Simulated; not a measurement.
Working through a short molecular-dynamics run of H₂S₂Sn, SMILES [SH][Sn][SH]

With the DFT code, driven from Python.

Run as a notebook:

```python
import dft as az
from ase import Atoms
import numpy as np
```

```python
atoms = Atoms(['S', 'Sn', 'S', 'H', 'H'], positions=[
    (-1.7052, -0.2666, -0.8782),
    (-0.1717, 1.3628, 0.0032),
    (1.7093, 0.1787, 0.8691),
    (-1.7675, -0.8906, 0.3356),
    (1.9849, -0.4578, -0.371),
])
molecule = az.Crystal.molecule_from_ase(atoms)
```

```python
calculation = molecule.calculation()
calculation = calculation.basis(gaussian='def2-SVP')
calculation = calculation.functional('blyp', dispersion='d3bj')
calculation = calculation.scf(lower_state_search='off').md('nve', timestep=0.5, steps=40, temperature=300, initial_velocities='maxwell_boltzmann', seed=21)
frames = []
done = calculation.session().plan().execute(on_event=lambda e: frames.append(e['data']) if e['event'] == 'md_step' else None)
print('t (fs)   E_pot (eV)      E_kin (eV)   T (K)   d(0-1) (A)')
for f in frames[::2]:
    xyz = np.array(f['positions_ang'])
    print(f'{f["time_fs"]:6.2f} {f["lagrangian_ev"]:14.5f} {f["e_kin_ev"]:10.5f} {f["temperature_k"]:8.1f} {np.linalg.norm(xyz[0] - xyz[1]):9.4f}')
kept = np.array([f['conserved_ev'] for f in frames])
print(f'conserved energy moves by at most {1000 * np.ptp(kept):.3f} meV')
```

    t (fs)   E_pot (eV)      E_kin (eV)   T (K)   d(0-1) (A)
      0.00   -27527.99765    0.11633    300.0    2.4049
      1.00   -27527.98957    0.10819    279.0    2.4043
      2.00   -27527.98222    0.10083    260.0    2.4043
      3.00   -27527.97525    0.09388    242.1    2.4049
      4.00   -27527.96961    0.08825    227.6    2.4060
      5.00   -27527.96698    0.08570    221.0    2.4077
      6.00   -27527.97149    0.09024    232.7    2.4098
      7.00   -27527.98518    0.10384    267.8    2.4126
      8.00   -27528.00278    0.12133    312.9    2.4158
      9.00   -27528.01753    0.13609    351.0    2.4196
     10.00   -27528.02993    0.14862    383.3    2.4238
     11.00   -27528.04673    0.16552    426.8    2.4285
     12.00   -27528.07336    0.19214    495.5    2.4337
     13.00   -27528.10908    0.22776    587.3    2.4393
     14.00   -27528.14836    0.26696    688.4    2.4452
     15.00   -27528.18578    0.30435    784.9    2.4515
     16.00   -27528.21872    0.33727    869.7    2.4580
     17.00   -27528.24623    0.36479    940.7    2.4648
     18.00   -27528.26932    0.38794   1000.4    2.4718
     19.00   -27528.29248    0.41114   1060.2    2.4790
     20.00   -27528.31883    0.43740   1127.9    2.4864
    conserved energy moves by at most 0.255 meV

Reading the output:
- These settings explore the input space; basis and method may be short of convergence.
- The trajectory is only some femtoseconds long, so its temperature is not equilibrated; where the script doesn't relax first, it starts from a rough generated geometry.
- def2 sets replace the cores of elements past krypton by effective core potentials.
- The temperature counts the internal degrees of freedom alone.
- Timing: 49 s on 1 thread of Arm Neoverse V2 (shared host), peak memory 0.17 GiB.
